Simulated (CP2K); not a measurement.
# C2H9FSi2 (SMILES C[Si](C)(F)[SiH3]) at GFN0-xTB

What is the energy difference between two shapes of C2H9FSi2 at GFN0-xTB? 

Program for the calculation: CP2K 2026.2.

1 further run of the same task is left out (it didn't finish).

### 1 The structure to begin with

C2H9FSi2: 14 atoms, total charge 0, spin state singlet. As SMILES, `C[Si](C)(F)[SiH3]`. The shape comes from a force field and isn't a relaxed structure.

Bond lengths: C1–Si2 1.802 Å, Si2–C3 1.825 Å, Si2–F4 1.628 Å, Si2–Si5 2.321 Å, C1–H6 1.062 Å, C1–H7 1.143 Å, C1–H8 1.096 Å, C3–H9 1.117 Å, C3–H10 1.118 Å, C3–H11 1.123 Å, Si5–H12 1.506 Å, Si5–H13 1.436 Å, Si5–H14 1.474 Å. Some angles: C1–Si2–C3 111.2°, C1–Si2–F4 111.8°, C1–Si2–Si5 108.3°, C3–Si2–F4 105.7°, C3–Si2–Si5 109.9°, F4–Si2–Si5 109.9°, Si2–C1–H6 116.3°, Si2–C1–H7 110.0°, Si2–C1–H8 111.4°, Si2–C3–H9 114.7°.

### 2 Energy and forces at GFN0-xTB

File molecule.xyz:

```xyz
14

C     -1.700500     0.515700     0.167100
Si     0.018600     0.414900    -0.363700
C      1.146800     1.027000     0.934000
F      0.303900     1.344200    -1.670200
Si     0.502700    -1.802100    -0.850400
H     -1.952700    -0.016300     1.051300
H     -1.979500     1.602600     0.384200
H     -2.385800     0.233900    -0.641000
H      0.983400     2.091300     1.230400
H      2.224600     0.955700     0.646700
H      1.065700     0.448900     1.893300
H      0.319000    -2.608700     0.408600
H      1.865600    -1.927100    -1.284200
H     -0.424900    -2.309200    -1.877200
```

File mol.inp:

```
&GLOBAL
   PROJECT_NAME mol
   RUN_TYPE ENERGY_FORCE
   PRINT_LEVEL MEDIUM
&END
&FORCE_EVAL
   METHOD Quickstep
   &DFT
      &QS
         METHOD XTB
         EPS_DEFAULT 1.0E-10
         &XTB
            GFN_TYPE 0
            CHECK_ATOMIC_CHARGES F
         &END
      &END
      ! no periodic images
      &POISSON
         PERIODIC NONE
         POISSON_SOLVER ANALYTIC
      &END
      ! self-consistent field
      &SCF
         SCF_GUESS ATOMIC
         EPS_SCF 1.0E-07
         MAX_SCF 150
         ADDED_MOS 4
         &DIAGONALIZATION
            ALGORITHM STANDARD
         &END
         &MIXING
            METHOD DIRECT_P_MIXING
            ALPHA 0.4
         &END
      &END
      ! extra output
      &PRINT
         &MOMENTS
            PERIODIC F
            REFERENCE COM
            MAX_MOMENT 1
         &END
         &MO ON
            ENERGIES T
            OCCUPATION_NUMBERS T
            NDIGITS 6
            &EACH
               QS_SCF 0
            &END
            ADD_LAST NUMERIC
         &END
         &HIRSHFELD OFF
         &END
      &END
   &END
   &SUBSYS
      &CELL
         ABC 20.6 20.7 19.8
         PERIODIC NONE
      &END
      &TOPOLOGY
         COORD_FILE_NAME molecule.xyz
         COORD_FILE_FORMAT XYZ
         &CENTER_COORDINATES
         &END
      &END
   &END
   &PRINT
      &FORCES ON
      &END
   &END
&END
```

Started as:

```
$ OMP_NUM_THREADS=1 cp2k.psmp mol.inp > mol.out
```

Standard output:

```text
CP2K| version string:                                       CP2K version 2026.2
[...]
 GLOBAL| Method name                                                        CP2K
[...]
 GLOBAL| Run type                                                   ENERGY_FORCE
[...]
                             - Atoms:                                         14
[...]
                             - Spherical basis functions:                     48
[...]
 Number of electrons:                                                         32
[...]
 TB_DIPOLE| Moment [Debye]         -0.31561812      -0.99440412       0.98550901
 TB_DIPOLE| Derivative [a.u.]       0.00000000       0.00000000       0.00000000
[...]
 ENERGY| Total FORCE_EVAL ( QS ) energy [hartree]            -16.741250608400634
 FORCES| Atomic forces [hartree/bohr]
 FORCES|   Atom     x               y               z               |f|
 FORCES|      1 -3.26247156E-02  4.43001216E-02 -7.80558436E-03   5.55679763E-02
 FORCES|      2  1.63590385E-02 -2.44329174E-02 -9.62599269E-03   3.09393815E-02
 FORCES|      3  2.50649083E-02  1.27552560E-02  3.17371027E-02   4.24050689E-02
 FORCES|      4 -1.94734101E-03  6.58664239E-03 -2.74191403E-03   7.39554512E-03
 FORCES|      5 -1.17031234E-02  6.87563270E-03  1.04220422E-02   1.71130473E-02
 FORCES|      6 -7.24542996E-04 -1.33412304E-02  1.36712659E-02   1.91158809E-02
 FORCES|      7  8.48053419E-03 -1.93564194E-02 -3.84089927E-03   2.14788952E-02
 FORCES|      8  2.41150718E-03 -3.88904492E-03  1.56556984E-03   4.83642908E-03
 FORCES|      9 -1.32624672E-03 -1.08574673E-02 -6.93547769E-03   1.29516168E-02
 FORCES|     10 -1.38220430E-02 -7.42889316E-05 -4.18515457E-04   1.38285771E-02
 FORCES|     11 -2.12655772E-03  5.22724836E-03 -1.56552053E-02   1.66412688E-02
 FORCES|     12  1.69755561E-03  3.03463371E-03 -1.03710216E-02   1.09384088E-02
 FORCES|     13  6.33292205E-03 -4.73255189E-03 -2.86855248E-03   8.41020466E-03
[...]
```

It took 0.44 s on 1 thread of Arm Neoverse N1, shared host; peak memory 0.14 GiB.

### 3 The distorted shape

File molecule.xyz:

```xyz
14

C     -1.728627     0.551140     0.139943
Si    -0.099192     0.271415    -0.238595
C      1.300482     1.040878     0.888507
F      0.238525     1.275402    -1.697362
Si     0.531951    -1.863558    -0.789260
H     -2.007596    -0.057355     1.090231
H     -1.892681     1.650358     0.433926
H     -2.280688     0.285270    -0.840555
H      0.895699     2.116730     1.285367
H      2.161612     1.004490     0.664517
H      1.197544     0.485168     1.902914
H      0.274357    -2.567586     0.436259
H      1.834814    -1.880092    -1.123148
H     -0.510107    -2.332364    -1.893408
```

File calc.inp:

```
&GLOBAL
 PROJECT_NAME calc
 RUN_TYPE ENERGY_FORCE
 PRINT_LEVEL MEDIUM
&END GLOBAL

&FORCE_EVAL
 METHOD Quickstep
 &DFT
  CHARGE 0
  MULTIPLICITY 1
  &QS
   METHOD XTB
   EPS_DEFAULT 1.0E-10
   &XTB
    GFN_TYPE 0
    CHECK_ATOMIC_CHARGES F
   &END XTB
  &END QS
  # isolated system
  &POISSON
   PERIODIC NONE
   POISSON_SOLVER ANALYTIC
  &END POISSON
  &SCF
   SCF_GUESS ATOMIC
   EPS_SCF 1.0E-07
   MAX_SCF 150
   ADDED_MOS 4
   &DIAGONALIZATION
    ALGORITHM STANDARD
   &END DIAGONALIZATION
   &MIXING
    METHOD DIRECT_P_MIXING
    ALPHA 0.4
   &END MIXING
  &END SCF
  # extra output
  &PRINT
   &MOMENTS
    PERIODIC F
    REFERENCE COM
    MAX_MOMENT 1
   &END MOMENTS
   &MO ON
    ENERGIES T
    OCCUPATION_NUMBERS T
    NDIGITS 6
    &EACH
     QS_SCF 0
    &END EACH
    ADD_LAST NUMERIC
   &END MO
   &HIRSHFELD OFF
   &END HIRSHFELD
  &END PRINT
 &END DFT
 &SUBSYS
  # box in angstrom
  &CELL
   ABC [angstrom] 20.4 20.7 19.8
   PERIODIC NONE
  &END CELL
  &TOPOLOGY
   COORD_FILE_NAME molecule.xyz
   COORD_FILE_FORMAT XYZ
   &CENTER_COORDINATES
   &END CENTER_COORDINATES
  &END TOPOLOGY
 &END SUBSYS
 &PRINT
  &FORCES ON
  &END FORCES
 &END PRINT
&END FORCE_EVAL
```

Started as:

```
$ OMP_NUM_THREADS=1 cp2k.psmp -i calc.inp -o calc.out
```

Standard output:

```text
CP2K| version string:                                       CP2K version 2026.2
[...]
 GLOBAL| Method name                                                        CP2K
[...]
 GLOBAL| Run type                                                   ENERGY_FORCE
[...]
                             - Atoms:                                         14
[...]
                             - Spherical basis functions:                     48
[...]
 Number of electrons:                                                         32
[...]
 TB_DIPOLE| Moment [Debye]         -0.81257210      -2.93591975       2.55403540
 TB_DIPOLE| Derivative [a.u.]       0.00000000       0.00000000       0.00000000
[...]
 ENERGY| Total FORCE_EVAL ( QS ) energy [hartree]            -16.659215175663658
 FORCES| Atomic forces [hartree/bohr]
 FORCES|   Atom     x               y               z               |f|
 FORCES|      1 -8.53214238E-02  2.21618332E-02  3.00798028E-02   9.31433666E-02
 FORCES|      2  1.10202192E-01  5.48285224E-03 -3.20064826E-02   1.14886900E-01
 FORCES|      3 -2.86912985E-01  2.71765808E-02  1.16545233E-01   3.10870421E-01
 FORCES|      4 -6.50536352E-03 -1.09071539E-02  1.96043559E-02   2.33584360E-02
 FORCES|      5 -6.18667528E-02  9.71424043E-03 -2.96518154E-03   6.26949270E-02
 FORCES|      6 -7.90048980E-04  1.42462291E-02 -3.53912083E-02   3.81590991E-02
 FORCES|      7 -1.52996554E-03 -2.60569313E-02 -1.14981804E-02   2.85221425E-02
 FORCES|      8  3.63328293E-03  6.83986075E-03  3.61178179E-02   3.69388848E-02
 FORCES|      9  2.10747377E-02 -3.70078822E-02 -2.52003869E-02   4.94852242E-02
 FORCES|     10  2.44396668E-01 -2.94295316E-03 -7.28286203E-02   2.55034116E-01
 FORCES|     11  1.53205536E-03  6.31688234E-03 -2.66566965E-02   2.74377416E-02
 FORCES|     12 -5.40280173E-04 -1.07270689E-02  3.85476784E-03   1.14114480E-02
 FORCES|     13  4.37459943E-02 -6.70851548E-03 -1.52748889E-02   4.68192100E-02
[...]
```

Wall time 0.45 s (1 thread of Arm Neoverse N1, shared host); peak memory 0.14 GiB.

### 4 Summary of results

At GFN0-xTB:

```
                                                  quantity          value
                                 first shape: total energy   -16.74125 Eh
    first shape: dipole moment (from atomic charges alone)         1.44 D
                                  first shape: HOMO energy      -10.30 eV
                                  first shape: LUMO energy       -6.72 eV
                                first shape: HOMO–LUMO gap        3.59 eV
                            first shape: dispersion energy  -11.30 kJ/mol
                     first shape: largest force on an atom     2.857 eV/Å
                             distorted shape: total energy   -16.65922 Eh
distorted shape: dipole moment (from atomic charges alone)         3.98 D
                              distorted shape: HOMO energy      -10.32 eV
                              distorted shape: LUMO energy       -7.00 eV
                            distorted shape: HOMO–LUMO gap        3.32 eV
                        distorted shape: dispersion energy  -11.38 kJ/mol
                 distorted shape: largest force on an atom    15.986 eV/Å
                    energy change with the atoms displaced       2.232 eV
```

What this shows: With the atoms displaced the energy rises by 2.23 eV (51 kcal/mol). The first shape isn't relaxed at this level, so the change isn't measured from a minimum. The largest force (first shape) is 2.86 eV/Å: the shape isn't a stationary point for this species at this level. The dipole (first shape) comes from point charges on the atoms alone, without atomic dipoles, so it is partial. The dipole (distorted shape) comes from point charges on the atoms alone, without atomic dipoles, so it is partial.
